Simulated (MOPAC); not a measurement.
**One shape, several levels: CH3NSZn (SMILES N[C](=S)[ZnH])**

We compute a comparison of 6 runs (MNDO, PM3, PM6, PM6-D3H4, PM6-ORG, PM7) of CH3NSZn. 

Program for the calculation: MOPAC 23.2.5.

8 further runs of the same task are left out: 2 that didn't finish, 6 set aside as unsound or not needed.

## (1) The molecule

The species is CH3NSZn (7 atoms), meant as a singlet with charge 0. SMILES: `N[C](=S)[ZnH]`. Geometry: a GFN2-xTB relaxation, a rough one for these elements and not checked as a minimum. This is one conformer, not always the lowest.

Bond lengths: N1–C2 1.333 Å, C2–S3 1.667 Å, C2–Zn4 1.984 Å, N1–H5 1.014 Å, N1–H6 1.007 Å, Zn4–H7 1.490 Å. Angles: N1–C2–S3 118.5°, N1–C2–Zn4 144.4°, S3–C2–Zn4 97.0°, C2–N1–H5 119.0°, C2–N1–H6 122.4°, C2–Zn4–H7 153.6°, H5–N1–H6 118.7°.

## (2) Energy and gradient at MNDO (run 1)

ch3nszn.mop

```
MNDO 1SCF BONDS DISP GRADIENTS AUX(PRECISION=6) THREADS=1
CH3NSZn

N -0.997870 1 0.309710 1 0.942700 1
C 0.023640 1 -0.032750 1 0.158290 1
S 1.384270 1 -0.687400 1 0.864100 1
Zn 0.673230 1 -0.084290 1 -1.715730 1
H -0.919460 1 0.164550 1 1.943370 1
H -1.845990 1 0.711520 1 0.578160 1
H 1.682170 1 -0.381340 1 -2.770890 1
```

On the command line:

```
$ mopac ch3nszn.mop
```

ch3nszn.out:

```text
MOPAC v23.2.5
MNDO CALCULATION RESULTS
[...]
           Empirical Formula: C H3 N S Zn  =     7 atoms
      MOLECULAR POINT GROUP   :   Cs
[...]
     SCF FIELD WAS ACHIEVED
[...]
                              SUM =         74.46456 KCAL/MOL = FINAL HEAT OF FORMATION
          TOTAL ENERGY            =       -634.76811 EV
          ELECTRONIC ENERGY       =      -1605.40083 EV
          CORE-CORE REPULSION     =        970.63272 EV
          COSMO AREA              =        110.62 SQUARE ANGSTROMS
          COSMO VOLUME            =         92.14 CUBIC ANGSTROMS
          GRADIENT NORM           =        109.02868          =       41.20897 PER ATOM
          IONIZATION POTENTIAL    =          8.504006 EV
          HOMO LUMO ENERGIES (EV) =         -8.504  0.156
          NO. OF FILLED LEVELS    =         10
          MOLECULAR WEIGHT        =        126.4814         POINT GROUP:  Cs
[...]
                             CARTESIAN COORDINATES
   1    N       -0.997870000     0.309710000     0.942700000
   2    C        0.023640000    -0.032750000     0.158290000
   3    S        1.384270000    -0.687400000     0.864100000
   4   Zn        0.673230000    -0.084290000    -1.715730000
   5    H       -0.919460000     0.164550000     1.943370000
   6    H       -1.845990000     0.711520000     0.578160000
   7    H        1.682170000    -0.381340000    -2.770890000
           Empirical Formula: C H3 N S Zn  =     7 atoms
      MOLECULAR POINT GROUP   :   Cs
[...]
              NET ATOMIC CHARGES AND DIPOLE CONTRIBUTIONS
  ATOM NO.   TYPE          CHARGE      No. of ELECS.   s-Pop       p-Pop
    1          N          -0.267436        5.2674     1.44699     3.82045
    2          C          -0.118157        4.1182     1.35628     2.76188
    3          S          -0.292712        6.2927     1.90090     4.39182
    4         Zn           0.433300        1.5667     0.77640     0.79030
    5          H           0.193554        0.8064     0.80645
    6          H           0.184059        0.8159     0.81594
    7          H          -0.132608        1.1326     1.13261
 DIPOLE           X         Y         Z       TOTAL
 POINT-CHG.    -2.835     1.437    -2.004     3.757
 HYBRID        -2.172     0.834     0.686     2.426
 SUM           -5.007     2.271    -1.317     5.654
[...]
 * JOB ENDED NORMALLY *
[...]
```

Run time: 0.02 s. Hardware: 1 thread of Intel Xeon 6975P-C (Granite Rapids), shared host.

## (3) Energy and forces at PM3 (run 2)

job.mop

```
DISP BONDS GRADIENTS 1SCF PM3 AUX(PRECISION=6) T=10M THREADS=1
CH3NSZn gradient

N     -0.997870 +1     0.309710 +1     0.942700 +1
C      0.023640 +1    -0.032750 +1     0.158290 +1
S      1.384270 +1    -0.687400 +1     0.864100 +1
Zn     0.673230 +1    -0.084290 +1    -1.715730 +1
H     -0.919460 +1     0.164550 +1     1.943370 +1
H     -1.845990 +1     0.711520 +1     0.578160 +1
H      1.682170 +1    -0.381340 +1    -2.770890 +1
```

On the command line:

```
$ mopac job.mop
```

job.out:

```text
MOPAC v23.2.5
PM3 CALCULATION RESULTS
[...]
           Empirical Formula: C H3 N S Zn  =     7 atoms
      MOLECULAR POINT GROUP   :   Cs
[...]
     SCF FIELD WAS ACHIEVED
[...]
                              SUM =         57.22108 KCAL/MOL = FINAL HEAT OF FORMATION
          TOTAL ENERGY            =       -539.74300 EV
          ELECTRONIC ENERGY       =      -1470.90470 EV
          CORE-CORE REPULSION     =        931.16171 EV
          COSMO AREA              =        110.62 SQUARE ANGSTROMS
          COSMO VOLUME            =         92.14 CUBIC ANGSTROMS
          GRADIENT NORM           =         74.00103          =       27.96976 PER ATOM
          IONIZATION POTENTIAL    =          9.005038 EV
          HOMO LUMO ENERGIES (EV) =         -9.005 -0.787
          NO. OF FILLED LEVELS    =         10
          MOLECULAR WEIGHT        =        126.4814         POINT GROUP:  Cs
[...]
                             CARTESIAN COORDINATES
   1    N       -0.997870000     0.309710000     0.942700000
   2    C        0.023640000    -0.032750000     0.158290000
   3    S        1.384270000    -0.687400000     0.864100000
   4   Zn        0.673230000    -0.084290000    -1.715730000
   5    H       -0.919460000     0.164550000     1.943370000
   6    H       -1.845990000     0.711520000     0.578160000
   7    H        1.682170000    -0.381340000    -2.770890000
           Empirical Formula: C H3 N S Zn  =     7 atoms
      MOLECULAR POINT GROUP   :   Cs
[...]
              NET ATOMIC CHARGES AND DIPOLE CONTRIBUTIONS
  ATOM NO.   TYPE          CHARGE      No. of ELECS.   s-Pop       p-Pop
    1          N           0.292651        4.7073     1.24268     3.46467
    2          C          -0.337284        4.3373     1.33995     2.99733
    3          S          -0.254824        6.2548     1.94287     4.31195
    4         Zn           0.301348        1.6987     0.88852     0.81013
    5          H           0.060039        0.9400     0.93996
    6          H           0.043607        0.9564     0.95639
    7          H          -0.105537        1.1055     1.10554
 DIPOLE           X         Y         Z       TOTAL
 POINT-CHG.    -3.665     1.598    -0.386     4.017
 HYBRID        -1.784     0.657     0.794     2.061
 SUM           -5.450     2.255     0.408     5.912
[...]
 * JOB ENDED NORMALLY *
[...]
```

Run time: 0.04 s. Hardware: 1 thread of Intel Xeon 6975P-C (Granite Rapids), shared host.

Runs 3 to 5 aren't shown in full; the table further down has their settings and results.

## (4) Energy and forces at PM7 (run 6)

job.mop

```
PM7 1SCF DISP GRADIENTS BONDS AUX(PRECISION=9) THREADS=1
CH3NSZn, PM7

N -0.997870 1 0.309710 1 0.942700 1
C 0.023640 1 -0.032750 1 0.158290 1
S 1.384270 1 -0.687400 1 0.864100 1
Zn 0.673230 1 -0.084290 1 -1.715730 1
H -0.919460 1 0.164550 1 1.943370 1
H -1.845990 1 0.711520 1 0.578160 1
H 1.682170 1 -0.381340 1 -2.770890 1
```

On the command line:

```
$ mopac job.mop
```

job.out:

```text
MOPAC v23.2.5
PM7 CALCULATION RESULTS
[...]
           Empirical Formula: C H3 N S Zn  =     7 atoms
      MOLECULAR POINT GROUP   :   Cs
[...]
     SCF FIELD WAS ACHIEVED
[...]
                              SUM =         27.38755 KCAL/MOL = FINAL HEAT OF FORMATION
          TOTAL ENERGY            =       -553.84943 EV
          ELECTRONIC ENERGY       =      -1482.21139 EV
          CORE-CORE REPULSION     =        928.36196 EV
          COSMO AREA              =        110.62 SQUARE ANGSTROMS
          COSMO VOLUME            =         92.14 CUBIC ANGSTROMS
          GRADIENT NORM           =         86.64286          =       32.74792 PER ATOM
          IONIZATION POTENTIAL    =          7.692768 EV
          HOMO LUMO ENERGIES (EV) =         -7.693  0.507
          NO. OF FILLED LEVELS    =         10
          MOLECULAR WEIGHT        =        126.4814         POINT GROUP:  Cs
[...]
                             CARTESIAN COORDINATES
   1    N       -0.997870000     0.309710000     0.942700000
   2    C        0.023640000    -0.032750000     0.158290000
   3    S        1.384270000    -0.687400000     0.864100000
   4   Zn        0.673230000    -0.084290000    -1.715730000
   5    H       -0.919460000     0.164550000     1.943370000
   6    H       -1.845990000     0.711520000     0.578160000
   7    H        1.682170000    -0.381340000    -2.770890000
           Empirical Formula: C H3 N S Zn  =     7 atoms
      MOLECULAR POINT GROUP   :   Cs
[...]
              NET ATOMIC CHARGES AND DIPOLE CONTRIBUTIONS
  ATOM NO.   TYPE          CHARGE      No. of ELECS.   s-Pop       p-Pop       d-Pop
    1          N          -0.511922        5.5119     1.51619     3.99573
    2          C          -0.005717        4.0057     1.26946     2.73625
    3          S          -0.653058        6.6531     1.94248     4.60520     0.10538
    4         Zn           0.622157        1.3778     1.03493     0.34291
    5          H           0.298752        0.7012     0.70125
    6          H           0.286037        0.7140     0.71396
    7          H          -0.036248        1.0362     1.03625
 DIPOLE           X         Y         Z       TOTAL
 POINT-CHG.    -4.026     2.424    -6.095     7.696
 HYBRID        -0.976     0.138     2.348     2.546
 SUM           -5.002     2.561    -3.747     6.754
[...]
 * JOB ENDED NORMALLY *
[...]
```

Run time: 0.04 s. Hardware: 1 thread of Intel Xeon 6975P-C (Granite Rapids), shared host.

## (5) All runs side by side

| run | level | keywords | dielectric constant | heat of formation (kcal/mol) | dipole moment (D) | HOMO energy (eV) | LUMO energy (eV) | wall time |
| --- | --- | --- | --- | --- | --- | --- | --- | --- |
| 1 | MNDO | BONDS DISP | – | 74.46 | 5.65 | -8.50 | 0.16 | 0.02 s |
| 2 | PM3 | BONDS DISP | – | 57.22 | 5.91 | -9.01 | -0.79 | 0.04 s |
| 3 | PM6 | BONDS DISP | – | 58.33 | 5.26 | -8.05 | -1.01 | 0.02 s |
| 4 | PM6-D3H4 | BONDS DISP | – | 60.02 | 5.26 | -8.05 | -1.01 | 0.04 s |
| 5 | PM6-ORG (COSMO ethanol) | DISP MULLIK | 24.9 | 44.35 | 11.64 | -8.78 | -0.60 | 0.04 s |
| 6 | PM7 | BONDS DISP | – | 27.39 | 6.75 | -7.69 | 0.51 | 0.04 s |

## (6) Results

```
                                        quantity          value
                             run 6: total energy   -20.35359 Eh
                            run 6: dipole moment         6.75 D
                              run 6: HOMO energy       -7.69 eV
                              run 6: LUMO energy        0.51 eV
                            run 6: HOMO–LUMO gap        8.20 eV
                        run 6: dispersion energy   -0.58 kJ/mol
run 6: heat of formation at this unrelaxed shape  27.4 kcal/mol
                 run 6: largest force on an atom     3.006 eV/Å
```

The dipole moment (its size) runs from 5.26 D (PM6) to 11.64 D (PM6-ORG). The two ends differ in method and solvent. The HOMO–LUMO gap runs from 7.04 eV (PM6) to 8.66 eV (MNDO). Force-field and semi-empirical energies have zeros of their own, so their totals don't compare. All runs together took 0.2 s, the longest 0.04 s.
